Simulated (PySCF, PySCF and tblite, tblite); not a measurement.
# C6H13N: a path driven as rotation about a bond, and NMR exchange, part 2 of 2

PySCF and tblite. Atoms count from 0.

## (8) Shieldings, saddle of leg 1: PBE0/pcSseg-1

Job settings and geometry (Å):

```
{"job": {"kind": "nmr", "xc": "PBE0", "basis": "pcSseg-1", "pop": false}, "charge": 0, "multiplicity": 1}
C     -1.599244    -0.571546    -0.801536
C     -0.829077    -0.722504     0.264307
C     -1.097828    -1.753357     1.321989
N      0.333658     0.057021     0.551159
C      0.037652     1.360121     1.099559
C      1.419286     0.011956    -0.406072
C      1.336827     0.913491    -1.644529
H     -1.419832     0.183180    -1.546247
H     -2.452869    -1.206019    -0.968696
H     -1.180054    -1.271597     2.294455
H     -2.010847    -2.304192     1.116122
H     -0.261462    -2.448670     1.372791
H      0.968912     1.825268     1.423782
H     -0.468083     2.035466     0.393544
H     -0.609769     1.236411     1.968080
H      2.327589     0.279618     0.148498
H      1.517929    -1.028499    -0.727248
H      2.272053     0.846004    -2.195484
H      0.532030     0.606944    -2.306308
H      1.183128     1.950903    -1.358164
```

The log of the run:

```text
coarse grid: 15640 points
cycle   1  E = -290.6861936812  dE =  6.587e-01  |g| = 4.455e-01  |ddm| = 3.787e+00
cycle   2  E = -290.6865730005  dE = -3.793e-04  |g| = 4.555e-01  |ddm| = 8.315e-01
cycle   3  E = -290.7396701523  dE = -5.310e-02  |g| = 4.414e-02  |ddm| = 4.163e-01
cycle   4  E = -290.7398871924  dE = -2.170e-04  |g| = 3.113e-02  |ddm| = 6.456e-02
cycle   5  E = -290.7401196489  dE = -2.325e-04  |g| = 7.200e-03  |ddm| = 3.074e-02
cycle   6  E = -290.7401307216  dE = -1.107e-05  |g| = 2.423e-03  |ddm| = 8.636e-03
cycle   7  E = -290.7401319572  dE = -1.236e-06  |g| = 3.683e-04  |ddm| = 2.369e-03
final grid: 148080 points
cycle   8  E = -290.7817156565  dE = -4.962e-05  |g| = 9.021e-03  |ddm| = 3.436e-02
cycle   9  E = -290.7817113286  dE =  4.328e-06  |g| = 9.896e-03  |ddm| = 1.761e-02
cycle  10  E = -290.7817367992  dE = -2.547e-05  |g| = 1.237e-03  |ddm| = 9.917e-03
cycle  11  E = -290.7817371557  dE = -3.565e-07  |g| = 3.011e-04  |ddm| = 1.296e-03
cycle  12  E = -290.7817371765  dE = -2.083e-08  |g| = 6.413e-05  |ddm| = 2.950e-04
cycle  13  E = -290.7817371774  dE = -8.831e-10  |g| = 2.137e-05  |ddm| = 8.489e-05
converged SCF energy = -290.7817371774

GIAO shielding tensors (ppm)
atom      isotropic    diamagn.    paramagn.     s11        s22        s33       span
  0 C       71.336     255.388    -184.052    -38.904     97.750    155.160    194.064
  1 C       16.636     257.105    -240.469   -106.275     33.604    122.578    228.853
  2 C      159.849     244.918     -85.069    135.589    157.347    186.612     51.023
  3 N      215.633     329.430    -113.798    161.668    225.296    259.934     98.266
  4 C      146.347     247.662    -101.315    115.666    141.496    181.879     66.213
  5 C      133.574     245.053    -111.480    107.979    123.819    168.922     60.943
  6 C      174.775     250.444     -75.668    158.282    179.541    186.503     28.221
  7 H       26.454      34.038      -7.585     22.804     25.140     31.417      8.614
  8 H       26.446      31.386      -4.941     24.342     25.027     29.968      5.626
  9 H       29.702      29.593       0.109     25.788     28.997     34.320      8.532
 10 H       30.108      29.376       0.732     25.940     28.656     35.728      9.788
 11 H       29.788      29.546       0.242     25.972     28.562     34.831      8.859
 12 H       29.449      31.406      -1.957     25.806     26.439     36.102     10.296
 13 H       29.037      32.089      -3.052     24.713     27.732     34.667      9.953
 14 H       28.976      31.279      -2.303     24.435     27.642     34.852     10.417
 15 H       28.649      31.752      -3.103     22.343     29.084     34.521     12.178
 16 H       28.788      32.260      -3.472     23.199     29.542     33.621     10.422
 17 H       31.149      29.331       1.818     26.889     28.118     38.440     11.551
 18 H       30.585      32.283      -1.698     25.882     29.980     35.894     10.012
 19 H       30.088      31.590      -1.502     25.673     30.087     34.504      8.831
```

Run time: 24 s. Hardware: 1 thread of Arm Neoverse V1, shared host; peak memory 0.86 GiB.

Key values: HOMO -5.91 eV, LUMO 0.56 eV; dipole 0.35 D.

## (9) Shieldings, end: PBE0/pcSseg-1

Job settings and geometry (Å):

```
{"job": {"kind": "nmr", "xc": "PBE0", "basis": "pcSseg-1", "pop": false}, "charge": 0, "multiplicity": 1}
C     -1.013059    -1.416290    -1.022247
C     -0.705425    -0.832726     0.139030
C     -1.629286    -0.994339     1.315583
N      0.460445    -0.122168     0.384185
C      0.492502     0.840343     1.461057
C      1.375501     0.143279    -0.701609
C      0.947071     1.298924    -1.610004
H     -0.418724    -1.344824    -1.913090
H     -1.898035    -2.020347    -1.103802
H     -2.041000    -0.035484     1.627860
H     -2.454152    -1.647263     1.046227
H     -1.103947    -1.435760     2.161352
H      1.500349     1.246716     1.535436
H     -0.202530     1.676394     1.308318
H      0.254852     0.363045     2.411030
H      2.353695     0.369516    -0.264130
H      1.482672    -0.771469    -1.287512
H      1.655496     1.415788    -2.426051
H     -0.038209     1.103470    -2.025156
H      0.908246     2.230188    -1.049526
```

The log of the run:

```text
coarse grid: 15640 points
cycle   1  E = -290.6905534810  dE =  7.174e-01  |g| = 4.712e-01  |ddm| = 3.790e+00
cycle   2  E = -290.6762372457  dE =  1.432e-02  |g| = 5.332e-01  |ddm| = 9.223e-01
cycle   3  E = -290.7489687711  dE = -7.273e-02  |g| = 9.668e-02  |ddm| = 5.185e-01
cycle   4  E = -290.7510196084  dE = -2.051e-03  |g| = 3.590e-02  |ddm| = 1.233e-01
cycle   5  E = -290.7513230534  dE = -3.034e-04  |g| = 5.393e-03  |ddm| = 3.418e-02
cycle   6  E = -290.7513283753  dE = -5.322e-06  |g| = 2.128e-03  |ddm| = 6.382e-03
final grid: 148080 points
cycle   7  E = -290.7943683799  dE = -6.657e-05  |g| = 1.005e-02  |ddm| = 3.790e-02
cycle   8  E = -290.7943599957  dE =  8.384e-06  |g| = 1.172e-02  |ddm| = 2.055e-02
cycle   9  E = -290.7943937055  dE = -3.371e-05  |g| = 1.759e-03  |ddm| = 1.184e-02
cycle  10  E = -290.7943943785  dE = -6.730e-07  |g| = 3.575e-04  |ddm| = 1.726e-03
cycle  11  E = -290.7943944058  dE = -2.728e-08  |g| = 1.216e-04  |ddm| = 3.654e-04
cycle  12  E = -290.7943944091  dE = -3.285e-09  |g| = 3.608e-05  |ddm| = 1.215e-04
cycle  13  E = -290.7943944094  dE = -3.010e-10  |g| = 5.786e-06  |ddm| = 3.378e-05
converged SCF energy = -290.7943944094

GIAO shielding tensors (ppm)
atom      isotropic    diamagn.    paramagn.     s11        s22        s33       span
  0 C      104.177     255.829    -151.652     27.331    127.158    158.042    130.711
  1 C       35.287     255.608    -220.320    -75.185     47.440    133.607    208.792
  2 C      161.878     248.038     -86.160    145.209    157.625    182.800     37.591
  3 N      182.036     331.613    -149.577    124.543    182.287    239.279    114.736
  4 C      147.582     247.985    -100.403    123.838    137.027    181.882     58.043
  5 C      136.865     246.736    -109.871    112.809    128.893    168.891     56.082
  6 C      179.036     249.784     -70.748    163.629    185.265    188.213     24.583
  7 H       28.211      34.336      -6.125     24.888     26.687     33.057      8.168
  8 H       27.884      31.931      -4.046     24.951     26.939     31.763      6.812
  9 H       29.817      30.537      -0.719     25.631     29.210     34.611      8.980
 10 H       29.921      29.593       0.328     25.498     29.048     35.216      9.719
 11 H       29.720      29.956      -0.236     25.475     28.303     35.381      9.906
 12 H       29.384      31.561      -2.177     25.202     27.878     35.071      9.870
 13 H       28.802      31.930      -3.128     25.227     26.096     35.084      9.858
 14 H       28.411      31.474      -3.063     23.401     27.835     33.997     10.596
 15 H       28.865      32.041      -3.176     23.512     28.722     34.360     10.848
 16 H       28.075      32.857      -4.782     24.563     27.185     32.477      7.914
 17 H       31.330      29.421       1.910     27.062     27.957     38.973     11.911
 18 H       30.092      32.109      -2.017     24.369     30.806     35.101     10.732
 19 H       30.781      31.403      -0.622     25.925     30.320     36.098     10.174
```

Run time: 26 s. Hardware: 1 thread of Arm Neoverse V1, shared host; peak memory 0.86 GiB.

This run: HOMO -5.38 eV, LUMO 1.31 eV; dipole 1.65 D.

## (10) The path in numbers

Job settings and geometry (Å):

```
{"job": {"smiles": "C=C(C)N(C)CC", "charge": 0, "mult": 1, "motion": "rotation", "what": "enamine", "atoms": [1, 3], "drives": [{"terms": [["t", [0, 1, 3, 4], 0.25], ["t", [0, 1, 3, 5], 0.25], ["t", [2, 1, 3, 4], 0.25], ["t", [2, 1, 3, 5], 0.25]], "by": 180, "n": 12}], "flip": [1, 3], "study": "path", "level": {"kind": "nmr", "xc": "PBE0", "basis": "pcSseg-1"}, "fields": [90, 270, 500], "first": 4, "seed": 958, "kind": "path"}, "charge": 0, "multiplicity": 1}
C     -2.212339    -0.081813     0.158248
C     -0.954754    -0.488459     0.343092
C     -0.641566    -1.960297     0.383513
N      0.108975     0.369064     0.596735
C     -0.170756     1.783817     0.650173
C      1.431586     0.030022     0.118463
C      1.611239     0.236543    -1.389294
H     -2.506881     0.948754     0.104229
H     -3.006048    -0.799798     0.059838
H     -0.057217    -2.204316     1.269167
H     -1.567019    -2.527962     0.414279
H     -0.083735    -2.274324    -0.498070
H      0.727268     2.307664     0.975896
H     -0.488628     2.200159    -0.314199
H     -0.959327     1.963671     1.380986
H      2.150384     0.655549     0.657612
H      1.648336    -1.008390     0.370915
H      2.601694    -0.089210    -1.697024
H      0.867283    -0.336053    -1.938806
H      1.496359     1.286060    -1.648789
```

The log of the run:

```text
stationary points (kcal/mol above the start)
  n  kind          group   xTB      DFT    lowest mode
  0  minimum      C1       0.00     0.00      65.4
  1  saddle       C1       7.14     9.12     -84.1
  2  minimum      C1       0.47     1.16      62.5

GFN2-xTB energies: T/K, barrier G, reaction G (kcal/mol), k forward, k back (1/s)
 150.00     6.29     0.41   2.16e+03   8.67e+03
 200.00     6.31     0.39   5.35e+05   1.43e+06
 250.00     6.33     0.37   1.51e+07   3.16e+07
 298.15     6.37     0.34   1.34e+08   2.37e+08
 350.00     6.41     0.31   7.23e+08   1.13e+09
 400.00     6.46     0.28   2.45e+09   3.48e+09
 500.00     6.59     0.21   1.37e+10    1.7e+10

PBE0/pcSseg-1 + D3(BJ) energies: T/K, barrier G, reaction G (kcal/mol), k forward, k back (1/s)
 150.00     8.27     1.10        2.8        113
 200.00     8.29     1.08   3.65e+03   5.53e+04
 250.00     8.32     1.05    2.8e+05   2.34e+06
 298.15     8.35     1.03   4.71e+06   2.67e+07
 350.00     8.39     1.00   4.18e+07   1.75e+08
 400.00     8.45     0.97   2.02e+08   6.82e+08
 500.00     8.57     0.90   1.87e+09   4.63e+09
```

Barriers by level (kcal/mol; entropies in cal/(mol K)). Zero-point and thermal terms come from xTB in every row. ΔG‡ leaves symmetry out; the rate counts one path; effective ΔG‡, where given, is the barrier that would give that rate by Eyring's equation alone:

```tsv
level	ΔE‡	with zero-point	ΔH‡	ΔS‡	ΔG‡ (298 K)	ΔE of reaction	k at 298 K (1/s)	effective ΔG‡
GFN2-xTB	7.14	6.23	6.01	-1.2	6.37	0.47	1.3e+08	6.37
PBE0/pcSseg-1 + D3(BJ)	9.13	8.21	8.00	-1.2	8.35	1.16	4.7e+06	8.35
```

Sites that the driver pairs across this motion, and where their lines would merge (no couplings; faster rotations or exchange between molecules can average them sooner):

```tsv
nucleus	sites: shielding (ppm)	proton frequency (MHz)	spread (Hz)	coalescence (K)	lines at 298 K
¹³C	C0: 98.5; C0 (end): 104.2	500	708	not given	–
¹³C	C6: 174.9; C6 (end): 179.0	500	521	not given	–
¹⁵N	N3: 177.8; N3 (end): 182.0	500	215	not given	–
¹³C	C1: 34.0; C1 (end): 35.3	500	165	not given	–
¹³C	C2: 163.1; C2 (end): 161.9	500	155	not given	–
¹H	H12, H13, H14: 28.99; H12, H13, H14 (end): 28.87	500	61	not given	–
¹H	H17, H18, H19: 30.86; H17, H18, H19 (end): 30.73	500	60	not given	–
¹H	H8: 27.77; H8 (end): 27.88	500	56	not given	–
```

A dash: the driver gave no coalescence for this row (it judged the minor form too scarce).

Rows that set an atom against itself at the end compare its shielding in the two forms.

## (11) What came out

The summary covers parts 1 to 2.

| quantity | value |
| --- | --- |
| barrier (PBE0/pcSseg-1 + D3(BJ)) | ΔE‡ 9.1, ΔG‡(298 K) 8.3 kcal/mol |
| barrier (GFN2-xTB) | ΔE‡ 7.1 kcal/mol |
| rate at 298 K | 4.7e+06 s⁻¹ |
| end of the path | 1.2 kcal/mol from the start |

DFT puts the top 9.1 kcal/mol above the start (xTB: 7.1); the rate from the DFT barrier is 4.7e+06 s⁻¹ at 298 K. An error of 1.4 kcal/mol changes that rate tenfold.
